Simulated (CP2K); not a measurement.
# GFN1-xTB run of CH5GaO2 (SMILES [CH3][Ga]([OH])[OH])

What is the energy change on altering one bond length of CH5GaO2 at GFN1-xTB? 

Program for the calculation: CP2K 2026.2.

5 further runs of the same task are left out: 2 that didn't finish, 3 set aside as unsound or not needed.

### Step 1. Starting point

CH5GaO2 has 9 atoms, charge 0, and is taken as a singlet. As SMILES, `[CH3][Ga]([OH])[OH]`. Geometry: relaxed at PBE0-D4/def2-TZVP. This is one conformer, not always the lowest.

Bond lengths: C1–Ga2 1.941 Å, Ga2–O3 1.792 Å, Ga2–O4 1.791 Å, C1–H5 1.090 Å, C1–H6 1.091 Å, C1–H7 1.091 Å, O3–H8 0.959 Å, O4–H9 0.958 Å. Some angles: C1–Ga2–O3 121.2°, C1–Ga2–O4 121.2°, O3–Ga2–O4 117.5°, Ga2–C1–H5 110.5°, Ga2–C1–H6 109.9°, Ga2–C1–H7 110.1°, Ga2–O3–H8 115.3°, Ga2–O4–H9 115.3°, H5–C1–H6 109.0°, H5–C1–H7 109.4°.

### Step 2. The energy at GFN1-xTB

Input file molecule.pdb:

```
HETATM    1 C    MOL A   1       0.140   0.741  -1.386  1.00  0.00           C
HETATM    2 Ga   MOL A   1      -0.022  -0.180   0.315  1.00  0.00          GA
HETATM    3 O    MOL A   1       0.238  -1.948   0.443  1.00  0.00           O
HETATM    4 O    MOL A   1      -0.436   0.707   1.815  1.00  0.00           O
HETATM    5 H    MOL A   1       0.260   0.024  -2.198  1.00  0.00           H
HETATM    6 H    MOL A   1       1.005   1.405  -1.368  1.00  0.00           H
HETATM    7 H    MOL A   1      -0.747   1.350  -1.569  1.00  0.00           H
HETATM    8 H    MOL A   1       0.141  -2.314   1.324  1.00  0.00           H
HETATM    9 H    MOL A   1      -0.491   0.170   2.607  1.00  0.00           H
END
```

Input file qs.inp:

```
&FORCE_EVAL
  METHOD QUICKSTEP
  &DFT
    &QS
      METHOD XTB
      EPS_DEFAULT 1.0E-10
      &XTB
        GFN_TYPE 1
        CHECK_ATOMIC_CHARGES F
      &END XTB
    &END QS
    &POISSON
      PERIODIC NONE
      POISSON_SOLVER ANALYTIC
    &END POISSON
    &SCF
      SCF_GUESS ATOMIC
      EPS_SCF 1.0E-07
      MAX_SCF 80
      ADDED_MOS 4
      &DIAGONALIZATION
        ALGORITHM STANDARD
      &END DIAGONALIZATION
      &MIXING
        METHOD BROYDEN_MIXING
        ALPHA 0.2
        NBUFFER 8
      &END MIXING
      &SMEAR ON
        METHOD FERMI_DIRAC
        ELECTRONIC_TEMPERATURE [K] 300
      &END SMEAR
    &END SCF
    &PRINT
      &MOMENTS
        PERIODIC F
        REFERENCE COM
        MAX_MOMENT 1
      &END MOMENTS
      &MO ON
        ENERGIES T
        OCCUPATION_NUMBERS T
        NDIGITS 6
        &EACH
          QS_SCF 0
        &END EACH
        ADD_LAST NUMERIC
      &END MO
      &HIRSHFELD OFF
      &END HIRSHFELD
    &END PRINT
  &END DFT
  &SUBSYS
    &CELL
      ABC 17.8 19.7 20.8
      PERIODIC NONE
    &END CELL
    &TOPOLOGY
      COORD_FILE_NAME molecule.pdb
      COORD_FILE_FORMAT PDB
      CONN_FILE_FORMAT OFF
      &CENTER_COORDINATES
      &END CENTER_COORDINATES
    &END TOPOLOGY
  &END SUBSYS
&END FORCE_EVAL

&GLOBAL
  PROJECT qs
  RUN_TYPE ENERGY
  PRINT_LEVEL MEDIUM
&END GLOBAL
```

On the command line:

```bash
OMP_NUM_THREADS=1 cp2k.psmp qs.inp > qs.out
```

Output, shortened:

```text
CP2K| version string:                                       CP2K version 2026.2
[...]
 GLOBAL| Method name                                                        CP2K
[...]
 GLOBAL| Run type                                                         ENERGY
[...]
                             - Atoms:                                          9
[...]
                             - Spherical basis functions:                     31
[...]
 Number of electrons:                                                         24
[...]
     1 NoMix/Diag. 0.20E+00    0.0     1.22332945       -15.3006367470 -1.53E+01
[...]
    45 Broy./Diag. 0.20E+00    0.0     0.00000003       -15.5761201471  7.10E-07
  *** SCF run converged in    45 steps ***
[...]
  Fermi energy:                                                -0.22594102008546
[...]
 TB_DIPOLE| Moment [Debye]         -0.02060453      -0.18368411       0.34742624
 TB_DIPOLE| Derivative [a.u.]       0.00000000       0.00000000       0.00000000
[...]
 ENERGY| Total FORCE_EVAL ( QS ) energy [hartree]            -15.576120147113576
[...]
```

Run time: 1.3 s. Hardware: 1 thread of Intel Xeon at 2.70GHz, shared host; peak memory 0.28 GiB.

### Step 3. The distorted shape at the same level

Input file molecule.pdb:

```
HETATM    1 C    MOL A   1       0.121   0.848  -1.264  1.00  0.00           C
HETATM    2 Ga   MOL A   1      -0.040  -0.073   0.437  1.00  0.00          GA
HETATM    3 O    MOL A   1       0.220  -1.840   0.565  1.00  0.00           O
HETATM    4 O    MOL A   1      -0.454   0.814   1.937  1.00  0.00           O
HETATM    5 H    MOL A   1       0.260   0.024  -2.198  1.00  0.00           H
HETATM    6 H    MOL A   1       0.987   1.512  -1.246  1.00  0.00           H
HETATM    7 H    MOL A   1      -0.765   1.457  -1.447  1.00  0.00           H
HETATM    8 H    MOL A   1       0.123  -2.207   1.445  1.00  0.00           H
HETATM    9 H    MOL A   1      -0.509   0.277   2.729  1.00  0.00           H
END
```

Input file gas.inp:

```
&FORCE_EVAL
  METHOD QUICKSTEP
  &DFT
    CHARGE 0
    MULTIPLICITY 1
    &QS
      METHOD XTB
      EPS_DEFAULT 1.0E-10
      &XTB
        GFN_TYPE 1
        CHECK_ATOMIC_CHARGES F
      &END XTB
    &END QS
    &POISSON
      PERIODIC NONE
      POISSON_SOLVER ANALYTIC
    &END POISSON
    &SCF
      SCF_GUESS ATOMIC
      EPS_SCF 1.0E-07
      MAX_SCF 80
      ADDED_MOS 4
      &DIAGONALIZATION
        ALGORITHM STANDARD
      &END DIAGONALIZATION
      &MIXING
        METHOD BROYDEN_MIXING
        ALPHA 0.2
        NBUFFER 8
      &END MIXING
      &SMEAR ON
        METHOD FERMI_DIRAC
        ELECTRONIC_TEMPERATURE [K] 300
      &END SMEAR
    &END SCF
    &PRINT
      &MOMENTS
        PERIODIC F
        REFERENCE COM
        MAX_MOMENT 1
      &END MOMENTS
      &MO ON
        ENERGIES T
        OCCUPATION_NUMBERS T
        NDIGITS 6
        &EACH
          QS_SCF 0
        &END EACH
        ADD_LAST NUMERIC
      &END MO
      &HIRSHFELD OFF
      &END HIRSHFELD
    &END PRINT
  &END DFT
  &SUBSYS
    &CELL
      ABC [angstrom] 17.8 19.7 20.9
      PERIODIC NONE
    &END CELL
    &TOPOLOGY
      COORD_FILE_NAME molecule.pdb
      COORD_FILE_FORMAT PDB
      CONN_FILE_FORMAT OFF
      &CENTER_COORDINATES
      &END CENTER_COORDINATES
    &END TOPOLOGY
  &END SUBSYS
&END FORCE_EVAL

&GLOBAL
  PROJECT_NAME gas
  RUN_TYPE ENERGY
  PRINT_LEVEL MEDIUM
&END GLOBAL
```

On the command line:

```bash
OMP_NUM_THREADS=1 cp2k.psmp -i gas.inp -o gas.out
```

Output, shortened:

```text
CP2K| version string:                                       CP2K version 2026.2
[...]
 GLOBAL| Method name                                                        CP2K
[...]
 GLOBAL| Run type                                                         ENERGY
[...]
                             - Atoms:                                          9
[...]
                             - Spherical basis functions:                     31
[...]
 Number of electrons:                                                         24
[...]
     1 NoMix/Diag. 0.20E+00    0.0     1.20495676       -15.2920678554 -1.53E+01
[...]
    55 Broy./Diag. 0.20E+00    0.0     0.00000008       -15.5651476175  2.69E-07
  *** SCF run converged in    55 steps ***
[...]
  Fermi energy:                                                -0.22562617040224
[...]
 TB_DIPOLE| Moment [Debye]         -0.02107045      -0.14368743       0.33396111
 TB_DIPOLE| Derivative [a.u.]       0.00000000       0.00000000       0.00000000
[...]
 ENERGY| Total FORCE_EVAL ( QS ) energy [hartree]            -15.565147617521328
[...]
```

Wall time 1.3 s (1 thread of Intel Xeon at 2.70GHz, shared host); peak memory 0.28 GiB.

### Step 4. Outcome

At GFN1-xTB:

```
                                                         quantity         value
                                        first shape: total energy  -15.57612 Eh
           first shape: dipole moment (from atomic charges alone)        0.39 D
                                         first shape: HOMO energy     -12.06 eV
                                         first shape: LUMO energy      -5.25 eV
                                       first shape: HOMO–LUMO gap       6.81 eV
                                   first shape: dispersion energy  -5.15 kJ/mol
                                    distorted shape: total energy  -15.56515 Eh
       distorted shape: dipole moment (from atomic charges alone)        0.36 D
                                     distorted shape: HOMO energy     -12.08 eV
                                     distorted shape: LUMO energy      -5.24 eV
                                   distorted shape: HOMO–LUMO gap       6.84 eV
                               distorted shape: dispersion energy  -5.15 kJ/mol
energy change with the C1–H5 bond stretched from 1.090 to 1.253 Å      0.299 eV
```

What this shows: With the C1–H5 bond stretched from 1.090 to 1.253 Å the energy rises by 0.30 eV (28.8 kJ/mol). The first shape isn't relaxed at this level, so the change isn't measured from a minimum. The dipole (first shape) comes from point charges on the atoms alone, without atomic dipoles, so it is partial. The dipole (distorted shape) comes from point charges on the atoms alone, without atomic dipoles, so it is partial.
